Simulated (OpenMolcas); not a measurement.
# [CH3Cl5NW]2− (SMILES C[N]=[W-2]([Cl])([Cl])([Cl])([Cl])[Cl]): a chain of runs

We compute a series of 11 runs (ROHF/ANO-RCC-MB, CASSCF(7,8)/ANO-RCC-VDZ, CASPT2[IPEA 0](7,8)/ANO-RCC-VDZ, PC-NEVPT2(7,8)/ANO-RCC-VDZ, MC-PDFT[tOreLYP](7,8)/ANO-RCC-VDZ, SC-NEVPT2(7,8)/ANO-RCC-VDZ, CASPT2(7,8)/ANO-RCC-VDZ) of CH3Cl5NW. 

The calculation is run with OpenMolcas 26.06.

1 further run of the same task is left out (it didn't finish).

## 1. The structure to begin with

[CH3Cl5NW]2− has 11 atoms, charge -2, and is taken as a doublet. SMILES: `C[N]=[W-2]([Cl])([Cl])([Cl])([Cl])[Cl]`. The shape comes from GFN2-xTB, which is rough for such elements, and wasn't checked as a minimum.

Bond lengths: W1–N2 1.764 Å, N2–C3 1.391 Å, W1–Cl7 2.416 Å, W1–Cl8 2.491 Å, W1–Cl9 2.490 Å, W1–Cl10 2.490 Å, W1–Cl11 2.491 Å, C3–H4 1.098 Å, C3–H5 1.098 Å, C3–H6 1.098 Å. Some angles: W1–N2–C3 179.5°, N2–W1–Cl7 179.7°, N2–W1–Cl8 94.4°, N2–W1–Cl9 94.4°, N2–W1–Cl10 94.8°, N2–W1–Cl11 94.4°, Cl7–W1–Cl8 85.4°, Cl7–W1–Cl9 85.7°, Cl7–W1–Cl10 85.4°, Cl7–W1–Cl11 85.3°.

## 2. A single-point energy at ROHF/ANO-RCC-MB (DKH2) (run 1)

step1.input

```
&GATEWAY
BASISSET
W.ANO-RCC-MB....
W1 -0.000190 0.003590 -1.117360 angstrom
End of Basis
BASISSET
N.ANO-RCC-MB....
N2 -0.001970 0.008580 0.646670 angstrom
End of Basis
BASISSET
C.ANO-RCC-MB....
C3 -0.002310 -0.000190 2.037850 angstrom
End of Basis
BASISSET
H.ANO-RCC-MB....
H4 -1.025310 0.144680 2.408470 angstrom
H5 0.381070 -0.963410 2.399600 angstrom
H6 0.637940 0.808680 2.413780 angstrom
End of Basis
BASISSET
Cl.ANO-RCC-MB....
Cl7 0.008510 -0.013690 -3.533750 angstrom
Cl8 2.483890 0.015080 -1.306570 angstrom
Cl9 -2.482260 -0.006870 -1.312000 angstrom
Cl10 -0.011080 2.484220 -1.334480 angstrom
Cl11 0.011680 -2.480660 -1.302220 angstrom
End of Basis
&SEWARD
RELATIVISTIC=R02E00
&SCF
UHF
CHARGE=-2
SPIN=2
PRORBITALS=1 1
&RASSCF
FILEORB=$Project.UnaOrb
SPIN=2
NACTEL=1 0 0
INACTIVE=88
RAS2=1
OUTORBITALS=Canonical
ORBLISTING=Nothing
```

On the command line:

```sh
export MOLCAS_MEM=1860
pymolcas step1.input > step1.log
```

What it wrote:

```text
--- Start Module: gateway ---
[...]
--- Stop Module: gateway /rc=_RC_ALL_IS_WELL_ ---
[...]
      Basis functions          101
[...]
--- Start Module: scf ---
[...]
       Convergence after  26 Iterations
[...]
::    Total SCF energy                             -18526.2308927149
[...]
      Total spin, S                                     0.8139086293
[...]
--- Stop Module: scf /rc=_RC_ALL_IS_WELL_ ---
[...]
--- Start Module: rasscf ---
[...]
      Number of active orbitals                  1
[...]
      Spin quantum number                      0.5
[...]
      Active orbitals                            1
[...]
      Number of CSFs                             1
[...]
      Number of root(s) required                 1
[...]
      Convergence after 12 iterations
[...]
      printout of CI-coefficients larger than  0.05 for root  1
      energy=  -18526.211031
      conf/sym  1     Coeff  Weight
             1  u   1.00000 1.00000
      Natural orbitals and occupation numbers for root  1
      sym 1:   1.000000
      ************************************************************************************************************************
      *                                                    Final results                                                     *
[...]
::    RASSCF root number  1 Total energy: -18526.21103083
[...]
      Total electronic charge=  177.000000
      Total            charge=   -2.000000
[...]
      Dipole Moment (debye):
      Origin of the operator (angstrom)=    0.0007    0.0018   -1.2173
                   X= -2.6731E-02               Y=  2.0493E-02               Z=  6.0980E+00           Total=  6.0981E+00
      Center of Charge (angstrom)
[...]
--- Stop Module: rasscf /rc=_RC_ALL_IS_WELL_ ---
[...]
```

Wall time 66 s (1 thread of Arm Neoverse V2, shared host); peak memory 0.6 GiB.

## 3. The excited states at CASSCF(7,8)/ANO-RCC-VDZ (DKH2, RICD fitting, 5 states averaged) (run 2)

step2.input

```
* CH3Cl5NW CASSCF

&GATEWAY
  BASISSET
  W.ANO-RCC-MB....
  W1 -0.000190 0.003590 -1.117360 angstrom
  End of Basis
  BASISSET
  N.ANO-RCC-MB....
  N2 -0.001970 0.008580 0.646670 angstrom
  End of Basis
  BASISSET
  C.ANO-RCC-MB....
  C3 -0.002310 -0.000190 2.037850 angstrom
  End of Basis
  BASISSET
  H.ANO-RCC-MB....
  H4 -1.025310 0.144680 2.408470 angstrom
  H5 0.381070 -0.963410 2.399600 angstrom
  H6 0.637940 0.808680 2.413780 angstrom
  End of Basis
  BASISSET
  Cl.ANO-RCC-MB....
  Cl7 0.008510 -0.013690 -3.533750 angstrom
  Cl8 2.483890 0.015080 -1.306570 angstrom
  Cl9 -2.482260 -0.006870 -1.312000 angstrom
  Cl10 -0.011080 2.484220 -1.334480 angstrom
  Cl11 0.011680 -2.480660 -1.302220 angstrom
  End of Basis

&SEWARD
  RELATIVISTIC
  R02E00

&RASSCF
  FILEORB
  $CurrDir/step1.RasOrb
  ALTER
  3
  1 73 86
  1 74 87
  1 75 88
  SPIN
  2
  NACTEL
  7 0 0
  INACTIVE
  85
  RAS2
  8
  CIROOT
  5 5 1
  ORBLISTING
  Nothing
>>> COPY $Project.RunFile RUNFIL1
>>> COPY $Project.RasOrb INPORB

&GATEWAY
  BASISSET
  W.ANO-RCC-VDZ....
  W1 -0.000190 0.003590 -1.117360 angstrom
  End of Basis
  BASISSET
  N.ANO-RCC-VDZ....
  N2 -0.001970 0.008580 0.646670 angstrom
  End of Basis
  BASISSET
  C.ANO-RCC-VDZ....
  C3 -0.002310 -0.000190 2.037850 angstrom
  End of Basis
  BASISSET
  H.ANO-RCC-VDZ....
  H4 -1.025310 0.144680 2.408470 angstrom
  H5 0.381070 -0.963410 2.399600 angstrom
  H6 0.637940 0.808680 2.413780 angstrom
  End of Basis
  BASISSET
  Cl.ANO-RCC-VDZ....
  Cl7 0.008510 -0.013690 -3.533750 angstrom
  Cl8 2.483890 0.015080 -1.306570 angstrom
  Cl9 -2.482260 -0.006870 -1.312000 angstrom
  Cl10 -0.011080 2.484220 -1.334480 angstrom
  Cl11 0.011680 -2.480660 -1.302220 angstrom
  End of Basis
  RICD

&SEWARD
  RELATIVISTIC
  R02E00
>>> COPY $Project.RunFile RUNFIL2

&EXPBAS

&RASSCF
  FILEORB
  $Project.ExpOrb
  SPIN
  2
  NACTEL
  7 0 0
  INACTIVE
  85
  RAS2
  8
  CIROOT
  5 5 1
  ORBLISTING
  Nothing
  ORBAPPEAR
  Compact
```

On the command line:

```sh
export MOLCAS_MEM=1860
pymolcas step2.input > step2.log
```

What it wrote, shortened:

```text
--- Start Module: gateway ---
[...]
      Basis functions          101
[...]
      Number of active orbitals                  8
[...]
      Spin quantum number                      0.5
[...]
      Active orbitals                            8
[...]
      Number of CSFs                          2352
[...]
      Number of root(s) required                 5
[...]
      Convergence after 44 iterations
[...]
      Natural orbitals and occupation numbers for root  1
      sym 1:   1.893086   1.894325   1.986298   0.999611   0.106914   0.105250   0.013920   0.000597
      Natural orbitals and occupation numbers for root  2
      sym 1:   1.877153   1.937154   1.985826   0.038961   0.120260   1.015415   0.018682   0.006550
      Natural orbitals and occupation numbers for root  3
      sym 1:   1.926893   1.877698   1.986421   0.059019   1.011691   0.119222   0.018361   0.000694
[...]
::    RASSCF root number  1 Total energy: -18526.31266477
::    RASSCF root number  2 Total energy: -18526.21293710
[...]
      Convergence after 31 iterations
[...]
      Natural orbitals and occupation numbers for root  2
      sym 1:   1.870905   1.937986   1.987171   0.035418   0.123860   1.011772   0.020138   0.012750
      Natural orbitals and occupation numbers for root  3
      sym 1:   1.887458   1.892021   1.996000   0.007531   0.110912   0.106483   0.996113   0.003482
      Natural orbitals and occupation numbers for root  4
      sym 1:   1.913786   1.873327   1.987404   0.077449   1.005416   0.119132   0.020183   0.003302
      Natural orbitals and occupation numbers for root  5
      sym 1:   1.037450   1.936401   1.989639   1.880149   0.054571   0.078962   0.015638   0.007191
      ************************************************************************************************************************
      *                                                    Final results                                                     *
[...]
::    RASSCF root number  2 Total energy: -18526.40151822
::    RASSCF root number  3 Total energy: -18526.38963461
::    RASSCF root number  4 Total energy: -18526.38706157
::    RASSCF root number  5 Total energy: -18526.32592113
[...]
      Dipole Moment (debye):
      Origin of the operator (angstrom)=    0.0007    0.0018   -1.2173
                   X= -2.8949E-02               Y=  8.5504E-02               Z=  9.2743E+00           Total=  9.2748E+00
      Center of Charge (angstrom)
[...]
```

It took 3.1 min on 1 thread of Arm Neoverse V2, shared host; peak memory 0.61 GiB.

The roots found:

```
excited state  energy (eV)
            1        2.489
            2        2.813
            3        2.883
            4        4.546
```

Runs 3 to 10 aren't shown in full; the table further down has their settings and results.

## 4. The excited states at CASPT2(7,8)/ANO-RCC-VDZ (DKH2, RICD fitting, ipea shift 0.25 Eh, pt2 variant SS, 5 states averaged) (run 11)

step11.input

```
&GATEWAY
  BasisSet
  W.ANO-RCC-VDZ....
  W1 -0.000190 0.003590 -1.117360 angstrom
  End of Basis
  BasisSet
  N.ANO-RCC-VDZ....
  N2 -0.001970 0.008580 0.646670 angstrom
  End of Basis
  BasisSet
  C.ANO-RCC-VDZ....
  C3 -0.002310 -0.000190 2.037850 angstrom
  End of Basis
  BasisSet
  H.ANO-RCC-VDZ....
  H4 -1.025310 0.144680 2.408470 angstrom
  H5 0.381070 -0.963410 2.399600 angstrom
  H6 0.637940 0.808680 2.413780 angstrom
  End of Basis
  BasisSet
  Cl.ANO-RCC-VDZ....
  Cl7 0.008510 -0.013690 -3.533750 angstrom
  Cl8 2.483890 0.015080 -1.306570 angstrom
  Cl9 -2.482260 -0.006870 -1.312000 angstrom
  Cl10 -0.011080 2.484220 -1.334480 angstrom
  Cl11 0.011680 -2.480660 -1.302220 angstrom
  End of Basis
  RICD

&SEWARD
  Relativistic
  R02E00

&RASSCF
  FileOrb
  $CurrDir/step2.RasOrb
  Spin
  2
  Nactel
  7 0 0
  Inactive
  85
  Ras2
  8
  CIRoot
  5 5 1
  OrbListing
  Nothing
  OrbAppear
  Compact

&CASPT2
  Multistate
  all
  NoMultistate
  Imaginary
  0.3
  Properties
```

On the command line:

```sh
export MOLCAS_MEM=1860
pymolcas step11.input > step11.log
```

What it wrote:

```text
--- Start Module: gateway ---
[...]
--- Stop Module: gateway /rc=_RC_ALL_IS_WELL_ ---
[...]
      Basis functions          148
[...]
--- Start Module: rasscf ---
[...]
      Number of active orbitals                  8
[...]
      Spin quantum number                      0.5
[...]
      Active orbitals                            8
[...]
      Number of CSFs                          2352
[...]
      Number of root(s) required                 5
[...]
      Convergence after  7 iterations
[...]
      printout of CI-coefficients larger than  0.05 for root  1
      energy=  -18526.492994
      conf/sym  11111111     Coeff  Weight
             1  222u0000  -0.94034 0.88425
            14  2u2d0u00   0.08094 0.00655
            17  u22du000   0.07907 0.00625
           125  220u0020  -0.05451 0.00297
           168  202u0200  -0.14899 0.02220
           182  ud2udu00  -0.07012 0.00492
[...]
      Natural orbitals and occupation numbers for root  1
      sym 1:   1.891304   1.894408   1.987840   0.999427   0.108570   0.102197   0.012657   0.003598
      Natural orbitals and occupation numbers for root  2
      sym 1:   1.870911   1.937984   1.987171   0.035423   0.123855   1.011770   0.020138   0.012749
      Natural orbitals and occupation numbers for root  3
      sym 1:   1.887458   1.892019   1.996000   0.007530   0.110912   0.106485   0.996114   0.003482
      Natural orbitals and occupation numbers for root  4
      sym 1:   1.913794   1.873325   1.987404   0.077438   1.005421   0.119132   0.020183   0.003302
      Natural orbitals and occupation numbers for root  5
      sym 1:   1.037439   1.936402   1.989639   1.880165   0.054563   0.078962   0.015639   0.007191
      ************************************************************************************************************************
      *                                                    Final results                                                     *
[...]
::    RASSCF root number  1 Total energy: -18526.49299442
::    RASSCF root number  2 Total energy: -18526.40152079
[...]
--- Stop Module: rasscf /rc=_RC_ALL_IS_WELL_ ---
[...]
--- Start Module: caspt2 ---
[...]
      Total electronic charge=  177.000000
      Total            charge=   -2.000000
[...]
      Dipole Moment (debye):
      Origin of the operator (angstrom)=    0.0007    0.0018   -1.2173
                   X= -2.8937E-02               Y=  9.6087E-02               Z=  9.0963E+00           Total=  9.0968E+00
      Center of Charge (angstrom)
[...]
::    CASPT2 Root  2     Total energy: -18526.98051549
::    CASPT2 Root  3     Total energy: -18526.96364336
::    CASPT2 Root  4     Total energy: -18526.98113182
::    CASPT2 Root  5     Total energy: -18526.89796401
[...]
--- Stop Module: caspt2 /rc=_RC_ALL_IS_WELL_ ---
[...]
```

Wall time 1.7 min (1 thread of Arm Neoverse V2, shared host); peak memory 0.61 GiB.

The roots found:

```
excited state  energy (eV)
            1        2.441
            2        2.900
            3        2.424
            4        4.688
```

## 5. The series

```
run                                                                                                                       level  integral approximation       task     partner    energy (Eh)  wall time
  1                                                                                                      ROHF/ANO-RCC-MB (DKH2)                    none     energy        base  -18526.211031       66 s
  2                                                             CASSCF(7,8)/ANO-RCC-VDZ (DKH2, RICD fitting, 5 states averaged)                    RICD    excited        base  -18526.492992    3.1 min
  3                                           CASSCF(7,8)/ANO-RCC-VDZ (DKH2, RICD fitting, multiplet size 2, 5 states averaged)                    RICD  magnetism        base  -18526.492994       60 s
  4  CASPT2[IPEA 0](7,8)/ANO-RCC-VDZ (DKH2, RICD fitting, ipea shift 0 Eh, multiplet size 2, pt2 variant MS, 5 states averaged)                    RICD  magnetism        base  -18527.074603      2 min
  5                                PC-NEVPT2(7,8)/ANO-RCC-VDZ (DKH2, RICD fitting, pt2 variant QD-PC-NEVPT2, 5 states averaged)                    RICD    excited        base  -18527.069891       99 s
  6                                                   MC-PDFT[tOreLYP](7,8)/ANO-RCC-VDZ (DKH2, RICD fitting, 5 states averaged)                    RICD    excited        base  -18541.364109       77 s
  7                                       CASPT2[IPEA 0](7,8)/ANO-RCC-VDZ (DKH2, RICD fitting, ipea shift 0 Eh, pt2 variant SS)                    RICD     energy  other spin  -18526.939463    2.3 min
  8                                                      SC-NEVPT2(7,8)/ANO-RCC-VDZ (DKH2, RICD fitting, pt2 variant SC-NEVPT2)                    RICD     energy  other spin  -18526.915846    1.9 min
  9                                       CASPT2[IPEA 0](7,8)/ANO-RCC-VDZ (DKH2, RICD fitting, ipea shift 0 Eh, pt2 variant SS)                    RICD     energy        base  -18527.073844    1.9 min
 10                                                      SC-NEVPT2(7,8)/ANO-RCC-VDZ (DKH2, RICD fitting, pt2 variant SC-NEVPT2)                    RICD     energy        base  -18527.056086    1.8 min
 11                         CASPT2(7,8)/ANO-RCC-VDZ (DKH2, RICD fitting, ipea shift 0.25 Eh, pt2 variant SS, 5 states averaged)                    RICD    excited        base  -18527.070229    1.7 min
```

## 6. What came out

| quantity | value |
| --- | --- |
| run 11, CASPT2(7,8)/ANO-RCC-VDZ: energy of the lowest of 5 roots | -18527.07023 Eh |
| run 11, CASPT2(7,8)/ANO-RCC-VDZ: lowest excitation energy within this active space | 2.42 eV |

In run 1 the basis is minimal, so the values are rough. All runs together took 20 min, the longest 3.1 min.

A small anion of this charge may not be bound in the gas phase; the finite basis can hold electrons that would leave.
